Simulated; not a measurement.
# RbTi: stress in a strained cell

Aim: deform RbTi (xy engineering shear strain of +1 %) and compute stress, forces and field gradients with LAPW, PAW and all-electron datasets made for the crystal.

Program: an electronic-structure code. Level of theory: DFT PBEsol, scalar-relativistic. These are calculated values, not measurements.

2 further runs of the same task are left out: 1 that didn't finish, 1 set aside as unsound or not needed.

**1. The starting structure**

It takes space group Pm-3m (No. 221, cubic). The conventional cell has a = 4.006 Å, b = 4.006 Å, c = 4.006 Å, α = 90.00°, β = 90.00°, γ = 90.00°. Rb (site symmetry m-3m) has 8 Ti at 3.47 Å as nearest neighbours. Ti (site symmetry m-3m) is surrounded by 8 Rb at 3.47 Å.

As a file:

```cif
data_structure
_symmetry_space_group_name_H-M 'Pm-3m'
_symmetry_Int_Tables_number 221
_cell_length_a 4.0064
_cell_length_b 4.0064
_cell_length_c 4.0064
_cell_angle_alpha 90.000
_cell_angle_beta 90.000
_cell_angle_gamma 90.000
_cell_volume 64.31
loop_
_atom_site_label
_atom_site_type_symbol
_atom_site_symmetry_multiplicity
_atom_site_Wyckoff_symbol
_atom_site_fract_x
_atom_site_fract_y
_atom_site_fract_z
_atom_site_occupancy
Rb1 Rb 1 a 0.00000 0.00000 0.00000 1
Ti1 Ti 1 b 0.50000 0.50000 0.50000 1
```

The file gives the conventional cell by its symmetry; the runs use the cell typed in the input.

Atoms are numbered in the order of the input: Rb1, Ti2.

**2. After the deformation**

Space group Pm-3m before, Cmmm after.

**3. Full-potential LAPW**

input.yaml

```yaml
crystal:
  lattice:
    - [4.0063785807, 0.0200318929, 0.0]
    - [0.0200318929, 4.0063785807, 0.0]
    - [0.0, 0.0, 4.0063785807]
  atoms:
    - { symbol: Rb, position: [0.0, 0.0, 0.0] }
    - { symbol: Ti, position: [0.5, 0.5, 0.5] }
kpoints:
  mp_grid: { grid: [10, 10, 10] }
scf:
  occupations: { method: fermi_dirac, width: 0.03 }
hamiltonian:
  xc: pbesol
  pseudopotentials: { kind: all_electron, lapw: { basis_error: 0.0005 } }
output:
  forces: true
  stress: true
  eigenvalues: true
```

Command:

```sh
> dft run input.yaml --threads 1 --pin off --max-ram 2048MiB --backend cpu --events-out ev --progress --plain --runs-dir out
```

Standard output:

```text
LAPW: plane waves up to 6.230 Å⁻¹, error target 5.0e-4 eV per atom; small_component_spin mean_spin; Ti in spheres of 1.832 Å, 12 of its electrons in bands, Dirac shells []; Rb in spheres of 1.626 Å, 25 of its electrons in bands, Dirac shells []
Engine: dft
Pseudopotentials: kind: all_electron
Pseudopotential: Rb, LAPW, valence charge 25, Koelling and Harmon's equation, gaussian nucleus
Pseudopotential: Ti, LAPW, valence charge 12, Koelling and Harmon's equation, gaussian nucleus
Functional definition: PBEsol
  exchange = pbesol_x
  correlation = pbesol_c
Crystal: 2 atoms, lattice volume = 64.305 Å³
Basis set: ecut = 147.87046051370288 eV, 251 PW (Γ), exchange–correlation at level 2
Bands: 23, of which v1, the nominal top of the filled ones, is band 19 counted from 1 (18 counted from 0)
Symmetry: 8 space group operations
Space group: Cmmm (ITA 65), of the structure as read, at distance tolerance 4.0e-5 Å
k-points: 186 of 1000
Non-local potential: Rb, projectors of the file, none
Non-local potential: Ti, projectors of the file, none
Initial density: superposition of atomic densities (chi_scale 0.1, normalization cell, long waves kept (reshape's long-wave potential 0.00 eV rms))
Initial wavefunctions: plane waves of lowest kinetic energy (no species holds an atomic orbital)
Functional: x = pbesol(κ = 0.804, μ = 0.12345679012345678), c = pbesol(β = 0.046)
iter 1 solved again at ethr=3.69e-4 eV; its pass at ethr=1.00e-1 eV (dr2=1.37e-1 eV) is discarded
SCF iter   1: F=—  HF=-104276.060188 eV  |F-HF|=—  |Δ(HF+E_count)|=         —  Δρ=9.94e-3  dr2=1.36e-1  ethr=3.69e-4  ⟨swp⟩=2.8  Hψ=26836  notcnv=0
preconditioner: auto → Kerker (q_TF=auto, 2.488 Å⁻¹)  [metal: Δε(μ)=0.013 eV  Ē_g=7.083 eV  σ=0.030 eV  W_gap=0.11  n_scr=18 (ndim 8)  ℏωp=15.4 eV  f_vac=0.000  D(μ)=2.74/eV (n_scr^D=26)]
SCF iter   2: F=—  HF=-104276.015538 eV  |F-HF|=—  |Δ(HF+E_count)|=   4.46e-2  Δρ=6.97e-3  dr2=4.94e-2  ethr=3.69e-4  ⟨swp⟩=2.0  Hψ=13579  notcnv=0  defer=1
SCF iter   3: F=—  HF=-104276.040304 eV  |F-HF|=—  |Δ(HF+E_count)|=   2.48e-2  Δρ=6.20e-3  dr2=7.35e-2  ethr=1.34e-4  ⟨swp⟩=2.8  Hψ=13731  notcnv=0
SCF iter   4: F=—  HF=-104275.998295 eV  |F-HF|=—  |Δ(HF+E_count)|=   4.20e-2  Δρ=3.30e-3  dr2=1.50e-2  ethr=1.34e-4  ⟨swp⟩=2.3  Hψ=12985  notcnv=0
SCF iter   5: F=—  HF=-104275.996925 eV  |F-HF|=—  |Δ(HF+E_count)|=         —  Δρ=1.43e-3  dr2=3.96e-3  ethr=4.05e-5  ⟨swp⟩=2.0  Hψ=12938  notcnv=0
the basis was enlarged: its passes take 1.3 MiB over the memory plan, 1 of 1 planned eigensolver slots
SCF iter   6: F=—  HF=-104275.996588 eV  |F-HF|=—  |Δ(HF+E_count)|=   3.38e-4  Δρ=5.33e-4  dr2=5.49e-4  ethr=1.07e-5  ⟨swp⟩=2.0  Hψ=12946  notcnv=0
SCF iter   7: F=—  HF=-104275.996500 eV  |F-HF|=—  |Δ(HF+E_count)|=   8.76e-5  Δρ=2.96e-4  dr2=1.00e-4  ethr=1.48e-6  ⟨swp⟩=2.0  Hψ=12946  notcnv=0
iter 8 solved again at ethr=3.46e-9 eV; its pass at ethr=2.71e-7 eV (dr2=1.28e-6 eV) is discarded
SCF iter   8: F=—  HF=-104275.996514 eV  |F-HF|=—  |Δ(HF+E_count)|=   1.35e-5  Δρ=3.72e-5  dr2=1.28e-6  ethr=3.46e-9  ⟨swp⟩=2.2  Hψ=21830  notcnv=0
SCF iter   9: F=—  HF=-104275.996517 eV  |F-HF|=—  |Δ(HF+E_count)|=   3.04e-6  Δρ=2.25e-5  dr2=6.48e-7  ethr=3.46e-9  ⟨swp⟩=2.0  Hψ=12946  notcnv=0
SCF iter  10: F=—  HF=-104275.996517 eV  |F-HF|=—  |Δ(HF+E_count)|=   5.32e-8  Δρ=1.12e-5  dr2=1.52e-7  ethr=1.75e-9  ⟨swp⟩=2.0  Hψ=12946  notcnv=0
SCF iter  11: F=-104275.996517 eV  HF=-104275.996517 eV  |F-HF|=3.45e-9  |Δ(HF+E_count)|=   9.83e-8  Δρ=4.44e-6  dr2=2.10e-8  ethr=4.10e-10  ⟨swp⟩=2.0  Hψ=12946  notcnv=0
SCF 1 converged in 11 iterations: F = -104275.996517 eV  dr2 = 2.10e-8
SCF converged after 11 iterations
Free energy (F): -104275.996517 eV
Harris-Foulkes:  -104275.996517 eV  (|F-HF|=3.45e-9)
Internal energy: -104275.988330 eV  (E = F + TS)
E sigma→0 (E₀):  -104275.992423 eV
Entropy (-TS):   -0.008187 eV (-4.093 meV/atom)
Fermi energy:    8.022120 eV
--- Per-component energies (eV) ---
  E_band       = -2457.680131
  E_kinetic    = 106769.002526
  E_xc         = -3813.156755
  E_electrostatic = -207231.834102  (all electrons and nuclei)
  E_smearing   = -0.008187  (= −TS)
  E_closure    = 0.000000  (closes the sum)
  E_atoms      = -104271.629377  (free atoms, spherical and without spin; not in F)
  Σ components = -104275.996517   (vs F -104275.996517, Δ=0.00e0)
  Basis errors (estimates in eV, not in F): energy 1.0e-4 per atom: plane waves 8.0e-5 (4.2e-5 summed), levels above the bands 1.5e-20, relativity 7.0e-9, radial functions 1.9e-5, core shells 3.5e-7; eigenvalues (radial functions only) 1.1e-6; not estimated: angular momenta, meshes, grids; target (lapw.basis_error) 5.0e-4; muffin-tin radii Ti 1.832 Å, Rb 1.626 Å
--- Forces (eV/Å), atoms counted from 1 ---
  atom   1  Rb     0.00000000    -0.00000000     0.00000000
  atom   2  Ti    -0.00000000     0.00000000     0.00000000
  max |Σ_I F_I| component: 9.86e-32 eV/Å
--- Stress (GPa, compression-positive) ---
        0.036366      -0.220465       0.000000
       -0.220465       0.036366       0.000000
        0.000000       0.000000       0.038817
  P = ⅓ Tr σ = 0.0372 GPa (0.372 kbar)
--- Band table (eV; the first three rows and the last of 186) ---
  k-point 0: bands = ["-211.7131", "-211.7123", "-211.7115", "-91.1257", "-91.1256", "-91.1249", "-91.1245", "-91.1244", "-49.3838", "-25.7385", "-25.7377", "-25.7369", "-19.2065", "-3.2323", "-3.2253", "-3.2181", "4.3810", "7.2338", "7.2343", "8.6395", "8.6502", "8.6612", "12.3036"]
  k-point 1: bands = ["-211.7131", "-211.7123", "-211.7115", "-91.1257", "-91.1256", "-91.1249", "-91.1245", "-91.1244", "-49.3837", "-25.7389", "-25.7384", "-25.7368", "-19.2032", "-3.2864", "-3.2285", "-3.2141", "4.5284", "7.2734", "7.2976", "8.6257", "8.6445", "8.6603", "12.1200"]
  k-point 2: bands = ["-211.7131", "-211.7123", "-211.7115", "-91.1257", "-91.1256", "-91.1249", "-91.1245", "-91.1244", "-49.3836", "-25.7418", "-25.7382", "-25.7365", "-19.1947", "-3.4402", "-3.2183", "-3.2036", "4.9448", "7.3809", "7.4544", "8.5915", "8.6026", "8.6869", "11.4458"]
  k-point 185: bands = ["-211.7131", "-211.7123", "-211.7115", "-91.1257", "-91.1256", "-91.1249", "-91.1245", "-91.1244", "-49.3823", "-25.7474", "-25.7468", "-25.7460", "-19.1148", "-3.6102", "-3.6082", "-3.6059", "8.1814", "8.1923", "8.2030", "8.7150", "8.7426", "8.7708", "9.0820"]
```

Wall time 69 s (1 thread of Intel Xeon at 2.50GHz (Skylake/Cascade Lake), shared host); peak memory 0.6 GiB.

In short: pressure 0.04 GPa; no gap.

**4. PAW on the default files**

input.yaml: that of step 3 with these lines changed.

```diff
@@ -14,3 +14,3 @@
   xc: pbesol
-  pseudopotentials: { kind: all_electron, lapw: { basis_error: 0.0005 } }
+  pseudopotentials: { kind: paw }
 output:
@@ -19 +19,6 @@
   eigenvalues: true
+  efg: { contact_densities: true }
+  write_density: true
+  write_potential: true
+  elf: true
+  volumetric_format: npy
```

Command:

```sh
> dft run input.yaml --threads 1 --pin off --max-ram 2048MiB --backend cpu --events-out ev --progress --plain --runs-dir out
```

Standard output:

```text
Rb: output.efg is read without spin–orbit coupling, which moves field gradients at and beside such atoms by some per cent and up to a factor of two; PAW files take it under magnetization.noncollinear and magnetization.spin_orbit
Engine: dft
Pseudopotentials: kind: paw
Pseudopotential: Rb, paw, valence charge 9, recommended cutoff 420 eV (normal)
Pseudopotential: Ti, paw, valence charge 12, recommended cutoff 420 eV (normal)
Functional definition: PBEsol
  exchange = pbesol_x
  correlation = pbesol_c
Crystal: 2 atoms, lattice volume = 64.305 Å³
Basis set: ecut = 420 eV, 1257 PW (Γ), exchange–correlation on 54×54×54 points (8 copies of the dense FFT grid, shifted against one another)
Bands: 15, of which v1, the nominal top of the filled ones, is band 11 counted from 1 (10 counted from 0)
Symmetry: 8 space group operations
Space group: Cmmm (ITA 65), of the structure as read, at distance tolerance 4.0e-5 Å
k-points: 186 of 1000
Non-local potential: Rb, projectors of the file, l = 0: 3, l = 1: 2, l = 2: 2
Non-local potential: Ti, projectors of the file, l = 0: 3, l = 1: 2, l = 2: 3, l = 3: 1
PAW form: soft (Blöchl's): semilocal exchange-correlation on the pseudo side does not see the compensation charge
PAW frozen core: Rb, regenerated for the run's functional, and the local potential with it (the file was generated under x = pbe(κ = 0.804, μ = 0.2195149727645171), c = pbe(β = 0.06672455060314922))
PAW frozen core: Ti, regenerated for the run's functional, and the local potential with it (the file was generated under x = pbe(κ = 0.804, μ = 0.2195149727645171), c = pbe(β = 0.06672455060314922))
PAW one-centre angular grid: Rb, 110 points (default); XC on 64 Gauss nodes
PAW one-centre angular grid: Ti, 590 points (default); XC on 64 Gauss nodes
Initial density: superposition of atomic densities (neutral atoms: chi_scale 0, normalization atom), corrected by the library's trained network
Initial wavefunctions: pseudopotential atomic-orbital guess
Functional: x = pbesol(κ = 0.804, μ = 0.12345679012345678), c = pbesol(β = 0.046)
SCF iter   1: F=—  HF=-5687.054138 eV  |F-HF|=—  |Δ(HF+E_count)|=         —  Δρ=1.02e-2  dr2=1.02e-1  ethr=1.77e-3  ⟨swp⟩=6.1  Hψ=16611  notcnv=0
preconditioner: auto → Kerker (q_TF=auto, 2.264 Å⁻¹)  [metal: Δε(μ)=0.011 eV  Ē_g=7.568 eV  σ=0.030 eV  W_gap=0.09  n_scr=18 (ndim 8)  ℏωp=15.4 eV  f_vac=0.000  D(μ)=2.44/eV (n_scr^D=18)]
SCF iter   2: F=—  HF=-5687.042170 eV  |F-HF|=—  |Δ(HF+E_count)|=   1.20e-2  Δρ=4.81e-3  dr2=2.52e-2  ethr=4.87e-4  ⟨swp⟩=2.0  Hψ=4917  notcnv=0
SCF iter   3: F=—  HF=-5687.038835 eV  |F-HF|=—  |Δ(HF+E_count)|=   3.34e-3  Δρ=7.22e-4  dr2=5.17e-4  ethr=1.20e-4  ⟨swp⟩=2.0  Hψ=3886  notcnv=0
SCF iter   4: F=—  HF=-5687.038826 eV  |F-HF|=—  |Δ(HF+E_count)|=   8.60e-6  Δρ=1.88e-4  dr2=5.77e-5  ethr=2.46e-6  ⟨swp⟩=2.0  Hψ=3599  notcnv=0
SCF iter   5: F=—  HF=-5687.038818 eV  |F-HF|=—  |Δ(HF+E_count)|=   8.02e-6  Δρ=5.52e-5  dr2=3.07e-6  ethr=2.75e-7  ⟨swp⟩=1.9  Hψ=3059  notcnv=0
SCF iter   6: F=—  HF=-5687.038817 eV  |F-HF|=—  |Δ(HF+E_count)|=   5.29e-7  Δρ=4.10e-5  dr2=6.08e-7  ethr=1.46e-8  ⟨swp⟩=2.9  Hψ=4755  notcnv=0
SCF iter   7: F=-5687.038817 eV  HF=-5687.038817 eV  |F-HF|=1.30e-8  |Δ(HF+E_count)|=   1.81e-7  Δρ=1.06e-5  dr2=5.91e-8  ethr=4.76e-10  ⟨swp⟩=6.9  Hψ=18145  notcnv=0
SCF 1 converged in 7 iterations: F = -5687.038817 eV  dr2 = 5.91e-8
SCF converged after 7 iterations
Free energy (F): -5687.038817 eV
Harris-Foulkes:  -5687.038817 eV  (|F-HF|=1.30e-8)
Internal energy: -5687.030630 eV  (E = F + TS)
E sigma→0 (E₀):  -5687.034723 eV
Entropy (-TS):   -0.008188 eV (-4.094 meV/atom)
Fermi energy:    7.067594 eV
--- Per-component energies (eV) ---
  E_band       = -296.208197
  E_kinetic    = 461.094522
  E_local      = -1643.849944  (includes V_loc(G=0)·N_el)
  E_nonlocal   = 188.857409
  E_hartree    = 580.473252
  E_xc         = -222.523717
  E_vxc        = -253.299405  (∫ρ·V_xc dr)
  E_paw        = -3592.810941  (= ΣΔE_a)
  E_vpaw       = -209.952448  (= ΣTr[D̂ρ^β])
  E_aug_tail   = 0.000116  (compensation charges beyond the density's cutoff)
  E_ewald      = -1458.534381
  E_core_change = 0.263055  (= ΣΔE_core)
  E_smearing   = -0.008188  (= −TS)
  E_closure    = -0.000000  (closes the sum)
  Σ components = -5687.038817   (vs F -5687.038817, Δ=0.00e0)
--- Forces (eV/Å), atoms counted from 1 ---
  atom   1  Rb     0.00000000     0.00000000     0.00000000
  atom   2  Ti     0.00000000     0.00000000     0.00000000
  max |Σ_I F_I| component: 0.00e0 eV/Å
--- Stress (GPa, compression-positive) ---
        0.036783      -0.220570       0.000000
       -0.220570       0.036783       0.000000
        0.000000       0.000000       0.039225
  P = ⅓ Tr σ = 0.0376 GPa (0.376 kbar)
--- PAW observables at the nuclei: V_zz in 10²¹ V/m², potentials from the cell's mean, atoms counted from 1 ---
  atom   1  Rb V_zz =    -0.282329   η = 0.9812   by run symmetry: allowed
            electrostatic potential = -5305.983252 V   contact ρ = 361368.047041 e/Å³
  atom   2  Ti V_zz =    -0.063618   η = 0.9726   by run symmetry: allowed
            electrostatic potential = -2524.034525 V   contact ρ = 56642.936845 e/Å³
--- Band table (eV; the first three rows and the last of 186) ---
  k-point 0: bands = ["-50.3397", "-26.6938", "-26.6931", "-26.6923", "-20.1612", "-4.1866", "-4.1795", "-4.1724", "3.4260", "6.2796", "6.2801", "7.6849", "7.6956", "7.7065", "11.3494"]
  k-point 1: bands = ["-50.3397", "-26.6942", "-26.6937", "-26.6922", "-20.1579", "-4.2407", "-4.1827", "-4.1684", "3.5735", "6.3191", "6.3434", "7.6711", "7.6898", "7.7056", "11.1657"]
  k-point 2: bands = ["-50.3396", "-26.6972", "-26.6935", "-26.6920", "-20.1494", "-4.3945", "-4.1725", "-4.1578", "3.9898", "6.4267", "6.5001", "7.6368", "7.6479", "7.7322", "10.4912"]
  k-point 185: bands = ["-50.3383", "-26.7027", "-26.7022", "-26.7015", "-20.0695", "-4.5645", "-4.5625", "-4.5602", "7.2268", "7.2376", "7.2484", "7.7597", "7.7874", "7.8156", "8.1279"]
```

Run time: 27 s. Hardware: 1 thread of Intel Xeon at 2.50GHz (Skylake/Cascade Lake), shared host; peak memory 0.49 GiB.

In short: pressure 0.04 GPa; no gap; Vzz Rb1 -0.28 (η = 0.98), Ti2 -0.06 (η = 0.97) (10²¹ V/m²).

The fields are shown in the conventional cell of this run's space group, carried over from its grid by interpolation.

Density in a lattice plane of the grid's cell (edges 5.64 and 4.01 Å, at 0.000 of the third edge), which holds Rb and Ti.

Ten even steps from ' ' (0.04 e/Å³) to '@' (9.95 e/Å³):
```
........                                  ......
......                                      ....
..                                              
                                                
                    ..--==--..                  
                  ..==##%%##==..                
                  ::++@@@@@@++::                
                  ..==##%%##==..                
                    ..--==--..                  
                                                
..                                              
......                                      ....
........                                  ......
  ..::..                                  ..::..
```
Columns run along the first of these edges and rows up along the second, over one cell in 24 and 14 even steps from the bottom left corner. Atoms in the plane (fractional): Rb at (0.00, 0.00), Ti at (0.50, 0.50).

ELF in the same plane.

Values, 8 rows by 12 columns:
```
0.68 0.84 0.71 0.12 0.22 0.49 0.57 0.49 0.22 0.12 0.71 0.84
0.80 0.66 0.19 0.08 0.08 0.16 0.38 0.16 0.08 0.08 0.19 0.66
0.13 0.10 0.11 0.11 0.07 0.50 0.64 0.50 0.07 0.11 0.11 0.10
0.07 0.11 0.23 0.14 0.20 0.54 0.01 0.54 0.20 0.14 0.23 0.11
0.13 0.10 0.11 0.11 0.07 0.50 0.64 0.50 0.07 0.11 0.11 0.10
0.80 0.66 0.19 0.08 0.08 0.16 0.38 0.16 0.08 0.08 0.19 0.66
0.68 0.84 0.71 0.12 0.22 0.49 0.57 0.49 0.22 0.12 0.71 0.84
0.01 0.63 0.84 0.19 0.22 0.68 0.78 0.68 0.22 0.19 0.84 0.63
```
Columns run along the first of these edges and rows up along the second, over one cell in 12 and 8 even steps from the bottom left corner. Atoms in the plane (fractional): Rb at (0.00, 0.00), Ti at (0.50, 0.50).

Both are smooth fields of the valence electrons: close to the nuclei they are not physical.

Outside the cores ELF peaks at 0.78 between the atoms, 2.0 Å from Ti.

(Part 1 of 2 ends here.)
